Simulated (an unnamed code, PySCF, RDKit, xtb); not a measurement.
**Solving [SiPF2]−, step by step**

Given the formula [SiPF2]− (charge -1) and nothing else, which arrangement of the atoms is the most stable in the gas at 298.15 K, and what are its properties?

Plan: many cheap relaxations first (GFN2-xTB), then density-functional screening, relaxation at PBE0-D3(BJ)/def2-SVPD, vibrations and a final energy. The numbers are computed, not measured.

7 further runs of the same task are left out: 7 set aside as unsound or not needed.

## Step 1: Candidates

A program enumerates the bonding patterns with one Lewis structure each (two rings at most, one unusual centre or charged pair), with their diastereomers. O–O, O–halogen and N–halogen bonds and N–N–N chains are not drawn. That gives 4 candidates.

| label | SMILES | spin |
| --- | --- | --- |
| c237 | F[Si](F)=[P-] | singlet |
| c255 | F/[Si-]=P\F | singlet |
| c353 | F/[Si-]=P/F | singlet |
| c459 | FP(F)#[Si-] | singlet |

Candidates are built by distance geometry, with a force field where one applies, in up to four conformers (letters a to d). 16 starts with atoms placed at random are added, to find patterns that the rules miss.

## Step 2: Cheap relaxation of all starts

All 20 starts are relaxed the same way. One of them, c491 (atoms placed at random), in full:

start.xyz reads:

```xyz
4
c491
F      0.421630    -0.057670     0.662860
F     -1.519420     0.466620    -0.051430
P      0.383460     1.008100    -1.264960
Si    -1.014840    -0.900430     0.418010
```

On the command line:

```bash
$ xtb start.xyz --gfn 2 --opt --chrg -1
```

The program printed, cut to the lines that bear on the results:

```text
* xtb version 6.7.1
[...]
          :  # basis functions                  28          :
[...]
          :  # electrons                        24          :
[...]
          :  Hamiltonian                  GFN2-xTB          :
[...]
          :  net charge                         -1          :
          :  unpaired electrons                  0          :
[...]
   *** convergence criteria satisfied after 24 iterations ***
[...]
   *** GEOMETRY OPTIMIZATION CONVERGED AFTER 28 ITERATIONS ***
[...]
   *** convergence criteria satisfied after 3 iterations ***
[...]
         ::                     SUMMARY                     ::
         :::::::::::::::::::::::::::::::::::::::::::::::::::::
         :: total energy             -13.967693472384 Eh    ::
         :: gradient norm              0.000331337644 Eh/a0 ::
         :: HOMO-LUMO gap              1.896850672979 eV    ::
         ::.................................................::
         :: SCC energy               -13.987515475481 Eh    ::
         :: -> isotropic ES            0.159021180479 Eh    ::
         :: -> anisotropic ES         -0.019596680975 Eh    ::
         :: -> anisotropic XC         -0.002158458336 Eh    ::
         :: -> dispersion             -0.002782063145 Eh    ::
         :: repulsion energy           0.019822003097 Eh    ::
         :: add. restraining           0.000000000000 Eh    ::
         :: total charge              -1.000000000000 e     ::
         :::::::::::::::::::::::::::::::::::::::::::::::::::::
[...]
        12        2.0000           -0.1283516              -3.4926 (HOMO)
        13                         -0.0586436              -1.5958 (LUMO)
[...]
     #   Z          covCN         q      C6AA      α(0)
     1   9 F        0.738    -0.266    11.948     4.082
     2   9 F        0.702    -0.376    13.238     4.296
     3  15 P        1.672    -0.714   220.844    28.042
     4  14 Si       1.636     0.356   187.642    29.135
[...]
     #   Z sym  total        # sym  WBO       # sym  WBO       # sym  WBO
 ---------------------------------------------------------------------------
     1   9 F    1.176 --     3 P    1.154
     2   9 F    1.050 --     4 Si   1.011
     3  15 P    2.902 --     4 Si   1.710     1 F    1.154
     4  14 Si   2.742 --     3 P    1.710     2 F    1.011
 ---------------------------------------------------------------------------
[...]
molecular dipole:
                 x           y           z       tot (Debye)
 q only:       -0.925      -0.975      -0.065
   full:       -0.236      -0.539       0.351       1.742
molecular quadrupole (traceless):
[...]
          | TOTAL ENERGY              -13.967693472384 Eh   |
          | GRADIENT NORM               0.000331337644 Eh/α |
          | HOMO-LUMO GAP               1.896850672979 eV   |
           -------------------------------------------------
[...]
```

## Step 3: What the search left

19 of the 20 relaxations converged; 15 ended on a minimum already found. 4 distinct structures remain:

| label | start | SMILES after | spin | energy (kcal/mol) |
| --- | --- | --- | --- | --- |
| c468 | random and drawn | F[Si](F)=[P-] | singlet | 0.0 |
| c716 | random and drawn | F/[Si-]=P/F | singlet | 15.7 |
| c491 | random and drawn | F/[Si-]=P\F | singlet | 23.3 |
| c229 | random and drawn | FP(F)#[Si-] | singlet | 59.9 |

## Step 4: Single points on the low minima

A choice of the minima (the low ones first, few conformers of a pattern, up to a cap) and the lowest that fell apart get a single point at r2SCAN-D4/def2-SVPD on the tight-binding geometry, and one at HF/STO-3G for comparison. The lowest singlets are also tried as triplets at the same geometry (label ending in t). The first, c468:

input.yaml reads:

```yaml
crystal:
  periodic: [false, false, false]
  atoms:
    - {symbol: F, position_ang: [-0.778937, 0.876566, -1.171071]}
    - {symbol: F, position_ang: [-1.189207, -1.387859, -0.743040]}
    - {symbol: P, position_ang: [0.086192, 0.114091, 2.022048]}
    - {symbol: Si, position_ang: [-0.593738, -0.120828, 0.129514]}
basis:
  gaussian: {orbitals: def2-SVPD}
total_charge: -1
output: {orbitals: {seedname: orbitals}}
scf: {lower_state_search: "off"}
hamiltonian: {xc: {name: r2SCAN}, dispersion: d4}
```

On the command line:

```bash
$ dft run input.yaml --threads 1 --pin off --max-ram 2610MiB --events-out events.jsonl --progress --plain --runs-dir runs
```

The program printed, cut to the lines that bear on the results:

```text
Warning: RAYON_NUM_THREADS=1 ignored (pool sized by the plan → 1); use --threads N
Functional definition: r2SCAN
  name "r2SCAN"
[...]
831 factors; their error is unknown
[...]
mean field -22590.92469056 eV, -830.2011696992 hartree, gradient 8.5e-6 eV, S^2 0.000000; 0 other end points of the search recorded, 0 dependent functions left out
reference -22590.92470179 eV, -830.2011701119 hartree; 24, 24 occupied and 70, 70 virtual orbitals, 831 factors
Total energy: -22590.94899231 eV, -830.2020627722 hartree
Checks for a lower state left out: stability, starts, cluster_reference, orbital_swaps, neighbouring_geometries, increment
```

Wall time 1 s (1 thread of Intel Xeon 6975P-C (Granite Rapids), shared host).

Relative energies in kcal/mol, each column from its lowest structure that stays in one piece:

| label | SMILES | spin | GFN2-xTB | HF/STO-3G | r2SCAN-D4/def2-SVPD |
| --- | --- | --- | --- | --- | --- |
| c468 | F[Si](F)=[P-] | singlet | 0.0 | 19.1 | 0.0 |
| c716 | F/[Si-]=P/F | singlet | 15.7 | 0.0 | 29.7 |
| c491 | F/[Si-]=P\F | singlet | 23.3 | 2.3 | 30.8 |
| c468t | F[Si](F)=[P-] | triplet | – | – | 58.3 |
| c716t | F/[Si-]=P/F | triplet | – | – | 79.3 |
| c229 | FP(F)#[Si-] | singlet | 59.9 | 87.6 | 89.1 |

## Step 5: Refinement at PBE0-D3(BJ)/def2-SVPD

3 candidates are relaxed at PBE0-D3(BJ)/def2-SVPD (chosen among the lowest in one piece). The first, c468:

input.yaml reads:

```yaml
crystal:
  periodic: [false, false, false]
  atoms:
    - symbol: F
      position_ang: [-0.778937, 0.876566, -1.171071]
    - symbol: F
      position_ang: [-1.189207, -1.387859, -0.743040]
    - symbol: P
      position_ang: [0.086192, 0.114091, 2.022048]
    - symbol: Si
      position_ang: [-0.593738, -0.120828, 0.129514]
basis:
  gaussian: {orbitals: def2-SVPD}
total_charge: -1
hamiltonian: {xc: {name: PBE0}, dispersion: d3bj}
scf: {lower_state_search: off}
relax: {f_tol: 0.003}
```

On the command line:

```bash
$ dft run input.yaml --threads 1 --pin off --max-ram 2610MiB --events-out events.jsonl --progress --plain --runs-dir runs
```

The program printed, cut to the lines that bear on the results:

```text
Warning: RAYON_NUM_THREADS=1 ignored (pool sized by the plan → 1); use --threads N
[...]
Functional definition: PBE0
  name "PBE0"
[...]
917 factors; integrals over basis functions are off by at most 2.5e-4 eV
[...]
mean field -22582.52218461 eV, -829.8923833010 hartree, gradient 3.0e-6 eV, S^2 0.000000; 0 other end points of the search recorded, 0 dependent functions left out
[...]
reference -22582.52221276 eV, -829.8923843355 hartree; 24, 24 occupied and 70, 70 virtual orbitals, 917 factors
relax step   1: F+E_penalty+E_count = -22582.59997558 eV  Δ(F+E_penalty+E_count) = +0.000e0 eV  max|allowed force component| = 1.250e0 eV/Å  Δτ_max = 0.0000 Å  (14 SCF iters, accepted)
[...]
relax step   4: F+E_penalty+E_count = -22582.64327596 eV  Δ(F+E_penalty+E_count) = -2.998e-4 eV  max|allowed force component| = 5.122e-2 eV/Å  Δτ_max = 0.0032 Å  (17 SCF iters, accepted)
[...]
relax step   5: F+E_penalty+E_count = -22582.64331896 eV  Δ(F+E_penalty+E_count) = -4.301e-5 eV  max|allowed force component| = 9.706e-5 eV/Å  Δτ_max = 0.0012 Å  (15 SCF iters, accepted)
Total energy: -22582.64334721 eV, -829.8968359446 hartree
Atom 0 at    -0.766270     0.921603    -1.165889 Å, force     0.000030     0.000092     0.000000 eV/Å
Atom 1 at    -1.192150    -1.429461    -0.721215 Å, force    -0.000013    -0.000097     0.000009 eV/Å
Atom 2 at     0.075989     0.110472     1.993766 Å, force    -0.000021     0.000003    -0.000093 eV/Å
Atom 3 at    -0.593258    -0.120644     0.130789 Å, force     0.000004     0.000002     0.000084 eV/Å
Dipole moment:    -0.219960    -0.075961    -0.612296 e Å
Checks for a lower state left out: stability, starts, cluster_reference, orbital_swaps, neighbouring_geometries, increment
```

Run time: 6 s. Hardware: 1 thread of Intel Xeon 6975P-C (Granite Rapids), shared host.

Energy change by step (eV): 0.0000, -0.0348, -0.0430, -0.0433, -0.0433.

After the run. Bond lengths: F1–Si4 1.673 Å, F2–Si4 1.673 Å, P3–Si4 1.993 Å. Angles: F1–Si4–F2 93.2°, F1–Si4–P3 133.4°, F2–Si4–P3 133.4°.

## Step 6: Ranking at PBE0-D3(BJ)/def2-SVPD

| label | spin | r2SCAN-D4/def2-SVPD (kcal/mol) | PBE0-D3(BJ)/def2-SVPD, relaxed (kcal/mol) | time |
| --- | --- | --- | --- | --- |
| c468 | singlet | 0.0 | 0.0 | 6 s |
| c716 | singlet | 29.7 | 26.5 | 8.4 s |
| c491 | singlet | 30.8 | 27.6 | 8.7 s |

c468: Bond lengths: F1–Si4 1.673 Å, F2–Si4 1.673 Å, P3–Si4 1.993 Å. Angles: F1–Si4–F2 93.2°, F1–Si4–P3 133.4°, F2–Si4–P3 133.4°.

c716: Bond lengths: F2–P3 1.720 Å, F1–Si4 1.724 Å, P3–Si4 2.160 Å. Angles: F2–P3–Si4 98.7°, F1–Si4–P3 98.1°.

c491: Bond lengths: F1–P3 1.710 Å, F2–Si4 1.711 Å, P3–Si4 2.155 Å. Angles: F1–P3–Si4 109.5°, F2–Si4–P3 107.3°.

## Step 7: Harmonic analysis of the finalists

The lowest few in one piece go on as finalists. Harmonic vibrations at PBE0-D3(BJ)/def2-SVPD test each finalist and give the zero-point energy and the thermal terms. The first, c468:

input.yaml reads:

```yaml
crystal:
  periodic: [false, false, false]
  atoms:
    - {symbol: F, position_ang: [-0.766270, 0.921603, -1.165889]}
    - {symbol: F, position_ang: [-1.192150, -1.429461, -0.721215]}
    - {symbol: P, position_ang: [0.075989, 0.110472, 1.993766]}
    - {symbol: Si, position_ang: [-0.593258, -0.120644, 0.130789]}
basis:
  gaussian:
    orbitals: def2-SVPD
total_charge: -1
hamiltonian:
  xc: pbe0
  dispersion: d3bj
phonons: {}
scf:
  lower_state_search: off
```

On the command line:

```bash
$ dft run input.yaml --threads 1 --pin off --max-ram 2610MiB --events-out events.jsonl --progress --plain --runs-dir runs
```

The program printed, cut to the lines that bear on the results:

```text
Warning: RAYON_NUM_THREADS=1 ignored (pool sized by the plan → 1); use --threads N
[... 2 set-up lines as earlier in the session ...]
[...]
917 factors; integrals over basis functions are off by at most 2.2e-4 eV
[...]
mean field -22582.56531839 eV, -829.8939684384 hartree, gradient 2.1e-6 eV, S^2 0.000000; 0 other end points of the search recorded, 0 dependent functions left out
[...]
reference -22582.56534664 eV, -829.8939694765 hartree; 24, 24 occupied and 70, 70 virtual orbitals, 917 factors
[...]
917 factors; integrals over basis functions are off by at most 2.2e-4 eV
mean field -22582.56531263 eV, -829.8939682265 hartree, gradient 1.2e-6 eV, S^2 0.000000; 0 other end points of the search recorded, 0 dependent functions left out
[...]
reference -22582.56534087 eV, -829.8939692645 hartree; 24, 24 occupied and 70, 70 virtual orbitals, 917 factors
[...]
917 factors; integrals over basis functions are off by at most 2.2e-4 eV
[...]
917 factors; integrals over basis functions are off by at most 2.2e-4 eV
[...]
mean field -22582.56517521 eV, -829.8939631765 hartree, gradient 8.1e-7 eV, S^2 0.000000; 0 other end points of the search recorded, 0 dependent functions left out
[...]
reference -22582.56520345 eV, -829.8939642144 hartree; 24, 24 occupied and 70, 70 virtual orbitals, 917 factors
Total energy: -22582.64334721 eV, -829.8968359445 hartree
Atom 0 at    -0.766270     0.921603    -1.165889 Å, force     0.000028     0.000096    -0.000010 eV/Å
Atom 1 at    -1.192150    -1.429461    -0.721215 Å, force    -0.000015    -0.000101     0.000003 eV/Å
Atom 2 at     0.075989     0.110472     1.993766 Å, force    -0.000024     0.000001    -0.000103 eV/Å
Atom 3 at    -0.593258    -0.120644     0.130789 Å, force     0.000011     0.000004     0.000109 eV/Å
Dipole moment:    -0.219960    -0.075961    -0.612298 e Å
Vibrations: 214.53 242.42 330.91 560.16 749.54 881.00 cm⁻¹, zero-point energy 0.184648 eV
Checks for a lower state left out: stability, starts, cluster_reference, orbital_swaps, neighbouring_geometries, increment
```

Run time: 28 s. Hardware: 1 thread of Intel Xeon 6975P-C (Granite Rapids), shared host.

## Step 8: Thermal terms of the finalists

At 298.15 K and 1 atm, ideal gas, rigid rotor and harmonic oscillator:

| label | SMILES | spin | point group | lowest mode (cm⁻¹) | zero-point (kcal/mol) | G − E (kcal/mol) |
| --- | --- | --- | --- | --- | --- | --- |
| c468 | F[Si](F)=[P-] | singlet | C2v | 215 | 4.3 | -13.2 |
| c716 | F/[Si-]=P/F | singlet | Cs | 139 | 3.6 | -14.7 |
| c491 | F/[Si-]=P\F | singlet | Cs | 110 | 3.6 | -14.7 |

## Step 9: Energies at the top level

Single points at CCSD(T)/def2-SVPD + MP2/def2-TZVPPD - MP2/def2-SVPD on the refined geometries decide the order.

c468, CCSD(T)/def2-SVPD:

input.yaml, as its differences from that of step 7:

```diff
@@ -11,7 +11,4 @@
 total_charge: -1
-hamiltonian:
-  xc: pbe0
-  dispersion: d3bj
-phonons: {}
-scf:
-  lower_state_search: off
+correlation:
+  method: ccsd_t
+  frozen_orbitals: {F: 1, Si: 5, P: 5}
```

On the command line:

```bash
$ dft run input.yaml --threads 1 --pin off --max-ram 2610MiB --events-out events.jsonl --progress --plain --runs-dir runs
```

The program printed, cut to the lines that bear on the results:

```text
Warning: RAYON_NUM_THREADS=1 ignored (pool sized by the plan → 1); use --threads N
Functional definition: HF
  name "HF"
[...]
887 factors; integrals over basis functions are off by at most 4.1e-4 eV
[...]
mean field -22539.50922484 eV, -828.3116861847 hartree, gradient 2.0e-6 eV, S^2 0.000000; 0 other end points of the search recorded, 0 dependent functions left out
12 core orbitals not correlated: weight in the atoms' cores, before any rotation towards them, 1.000 or more for the frozen orbitals, at most 0.000 for the correlated occupied ones
reference -22539.50922484 eV, -828.3116861847 hartree; 12, 12 occupied and 70, 70 virtual orbitals, 887 factors
second order -16.79512770 eV of doubles, -0.00000000 eV of singles
cycle   1  -16.66331317 eV  change    1.3e-1 eV  update   1.2e-1
[...]
cycle  10  -17.21254556 eV  change   -3.2e-6 eV  update   1.6e-5
perturbative correction -0.60294857 eV, -0.0221579514 hartree
Total energy: -22557.32471897 eV, -828.9663935183 hartree
```

Wall time 4.5 s (1 thread of Intel Xeon 6975P-C (Granite Rapids), shared host).

## Step 10: c468 at MP2/def2-TZVPPD

input.yaml, as its differences from that of step 9:

```diff
@@ -1 +1,4 @@
+basis:
+  gaussian:
+    orbitals: def2-TZVPPD.json
 crystal:
@@ -7,8 +10,8 @@
     - {symbol: Si, position_ang: [-0.593258, -0.120644, 0.130789]}
-basis:
-  gaussian:
-    orbitals: def2-SVPD
 total_charge: -1
+magnetization:
+  spin_polarized: false
+  initial_magnetization: 0
 correlation:
-  method: ccsd_t
+  method: mp2
   frozen_orbitals: {F: 1, Si: 5, P: 5}
```

The basis set def2-TZVPPD is read from a file made from the Basis Set Exchange's data (not shown).

On the command line:

```bash
$ dft run input.yaml --threads 1 --pin off --max-ram 2610MiB --events-out events.jsonl --progress --plain --runs-dir runs
```

The program printed:

```text
Warning: RAYON_NUM_THREADS=1 ignored (pool sized by the plan → 1); use --threads N
[... 2 set-up lines as earlier in the session ...]
  exchange = exact_x
  correlation = 0
1080 factors; integrals over basis functions are off by at most 8.3e-4 eV
mean field evaluation 1: about -22549.3238 eV, gradient 2.8e1 eV
mean field evaluation 2: about -22549.5687 eV, gradient 2.9e1 eV
mean field evaluation 4: about -22552.1324 eV, gradient 2.5e0 eV
mean field evaluation 8: about -22552.1877 eV, gradient 4.5e-1 eV
mean field evaluation 16: about -22552.1906 eV, gradient 4.8e-6 eV
mean field -22552.19061848 eV, -828.7777188053 hartree, gradient 4.8e-6 eV, S^2 0.000000; 0 other end points of the search recorded, 0 dependent functions left out
12 core orbitals not correlated: weight in the atoms' cores, before any rotation towards them, 1.000 or more for the frozen orbitals, at most 0.000 for the correlated occupied ones
reference -22552.19061848 eV, -828.7777188053 hartree; 12, 12 occupied and 152, 152 virtual orbitals, 1080 factors
second order -21.08793328 eV of doubles, -0.00000000 eV of singles
Total energy: -22573.27855176 eV, -829.5526860594 hartree
```

It took 3.3 s on 1 thread of Intel Xeon 6975P-C (Granite Rapids), shared host.

## Step 11: c716 at CCSD(T)/def2-SVPD

input.yaml reads:

```yaml
crystal:
  periodic: [false, false, false]
  atoms:
    - symbol: F
      position_ang: [-1.390751, 1.351987, -0.729625]
    - symbol: F
      position_ang: [0.574308, -2.062783, 1.053552]
    - symbol: P
      position_ang: [-0.133943, -1.279585, -0.303773]
    - symbol: Si
      position_ang: [-0.684553, 0.582371, 0.641836]
basis:
  gaussian: {orbitals: def2-SVPD}
total_charge: -1
magnetization: {spin_polarized: false, initial_magnetization: 0}
correlation: {method: ccsd_t, frozen_orbitals: {F: 1, Si: 5, P: 5}}
```

On the command line:

```bash
$ dft run input.yaml --threads 1 --pin off --max-ram 2610MiB --events-out events.jsonl --progress --plain --runs-dir runs
```

The program printed, cut to the lines that bear on the results:

```text
Warning: RAYON_NUM_THREADS=1 ignored (pool sized by the plan → 1); use --threads N
[... 2 set-up lines as earlier in the session ...]
[...]
887 factors; integrals over basis functions are off by at most 5.3e-4 eV
[...]
mean field -22538.35031419 eV, -828.2690970040 hartree, gradient 1.6e-6 eV, S^2 0.000000; 0 other end points of the search recorded, 0 dependent functions left out; unrestricted orbitals would lower it
12 core orbitals not correlated: weight in the atoms' cores, before any rotation towards them, 1.000 or more for the frozen orbitals, at most 0.000 for the correlated occupied ones
reference -22538.35031419 eV, -828.2690970040 hartree; 12, 12 occupied and 70, 70 virtual orbitals, 887 factors
second order -16.50511321 eV of doubles, -0.00000000 eV of singles
cycle   1  -16.55356319 eV  change   -4.8e-2 eV  update   1.4e-1
[...]
cycle  12  -17.19608142 eV  change   -1.5e-5 eV  update   1.7e-5
perturbative correction -0.59401392 eV, -0.0218296089 hartree
Total energy: -22556.14040954 eV, -828.9228709493 hartree
```

Run time: 3.3 s. Hardware: 1 thread of Intel Xeon 6975P-C (Granite Rapids), shared host.

For c716, c491 the log finds that unrestricted Hartree-Fock orbitals lie lower, a sign to watch the closed-shell reference there.

## Step 12: Free energies and the winner

Energies in kcal/mol from c468; G adds the thermal terms to the CCSD(T)/def2-SVPD + MP2/def2-TZVPPD - MP2/def2-SVPD energy. The columns left of the relaxed level are at the tight-binding geometries.

| label | SMILES | spin | GFN2-xTB | HF/STO-3G | r2SCAN-D4/def2-SVPD | PBE0-D3(BJ)/def2-SVPD | HF/def2-SVPD | MP2/def2-SVPD | CCSD(T)/def2-SVPD + MP2/def2-TZVPPD - MP2/def2-SVPD | G | share at equilibrium | T1 |
| --- | --- | --- | --- | --- | --- | --- | --- | --- | --- | --- | --- | --- |
| c468 | F[Si](F)=[P-] | singlet | 0.0 | 0.0 | 0.0 | 0.0 | 0.0 | 0.0 | 0.0 | 0.0 | 100.0 % | 0.017 |
| c716 | F/[Si-]=P/F | singlet | 15.7 | -19.1 | 29.7 | 26.5 | 26.7 | 33.4 | 32.1 | 30.6 | < 0.1 % | 0.021 |
| c491 | F/[Si-]=P\F | singlet | 23.3 | -16.8 | 30.8 | 27.6 | 28.0 | 34.6 | 32.4 | 30.9 | < 0.1 % | 0.021 |

Lowest found: c468, `F[Si](F)=[P-]`, a singlet of point group C2v. Bond lengths: F1–Si4 1.673 Å, F2–Si4 1.673 Å, P3–Si4 1.993 Å. Angles: F1–Si4–F2 93.2°, F1–Si4–P3 133.4°, F2–Si4–P3 133.4°.

```xyz
4

F    -0.7663    0.9216   -1.1659
F    -1.1922   -1.4295   -0.7212
P     0.0760    0.1105    1.9938
Si   -0.5933   -0.1206    0.1308
```

(Continued in part 2 of 2.)
